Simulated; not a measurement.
This script for vertical energies of changing the electron count of CH5BFNSi, SMILES FCB1N[SiH2]1 with the program, Python API holds a mistake.

Script `ip.py`:
```python
"""Vertical ionisation energy of CH5BFNSi."""

import dft


def energy_of(molecule, charge=0, unpaired=0):
    calc = molecule.calculation().basis(gaussian="def2-SVP").correlation("mp2").stress()
    if charge:
        calc = calc.charge(charge)
    if unpaired:
        calc = calc.spin("collinear", total=unpaired)
    return calc.run().report["free_energy_ev"]

ch5bfnsi = (
    dft.Crystal.molecule()
    .atom("F", [-1.032, 1.6062, 1.5023])
    .atom("C", [-0.0093, 0.7838, 1.5666])
    .atom("B", [-0.0081, -0.1315, 0.2644])
    .atom("N", [-0.5791, -1.2021, -0.5813])
    .atom("Si", [0.221, -0.2398, -1.7277])
    .atom("H", [0.9354, 1.3865, 1.6248])
    .atom("H", [-0.0782, 0.154, 2.4756])
    .atom("H", [-0.0608, -2.0707, -0.449])
    .atom("H", [-0.6978, 0.6128, -2.4602])
    .atom("H", [1.3918, -0.9503, -2.2124])
)

# delta-SCF style differences, no relaxation
parent = energy_of(ch5bfnsi, 0, 0)
cation = energy_of(ch5bfnsi, 1, 1)
print(f"E(N)   = {parent:.5f} eV")
print(f"E(N-1) = {cation:.5f} eV  (1 unpaired)")
print(f"vertical ionisation energy {cation - parent:.3f} eV")
```

Running `python ip.py` prints:
```text
Traceback (most recent call last):
  File "ip.py", line 29, in <module>
    parent = energy_of(ch5bfnsi, 0, 0)
  File "ip.py", line 12, in energy_of
    return calc.run().report["free_energy_ev"]
           ~~~~~~~~^^
  ...
dft.RefusalError: invalid value for `basis.gaussian`: such a run doesn't read output.stress; remove what it names
```
(Library frames cut from the traceback.)

What is wrong, and how is it mended?

The fault: a molecule has no stress. Mended:

```diff
--- before
+++ after
@@ -6,3 +6,3 @@
 def energy_of(molecule, charge=0, unpaired=0):
-    calc = molecule.calculation().basis(gaussian="def2-SVP").correlation("mp2").stress()
+    calc = molecule.calculation().basis(gaussian="def2-SVP").correlation("mp2")
     if charge:
```

With that change:

Output of `python ip.py`:
```text
E(N)   = -13839.72502 eV
E(N-1) = -13832.19227 eV  (1 unpaired)
vertical ionisation energy 7.533 eV
```

Total energies depend on the basis set; only differences at equal settings carry meaning. The geometry is a force-field or estimated start, not a minimum of this method, and the basis set is short of its limit. All parts are taken at fixed geometry, without zero-point energy. At an unrelaxed start these energies can be a whole eV from those at the minimum, and a small affinity can change sign. Finished in 5.8 s on 1 thread of Arm Neoverse V1 (shared host), peak memory 0.27 GiB.
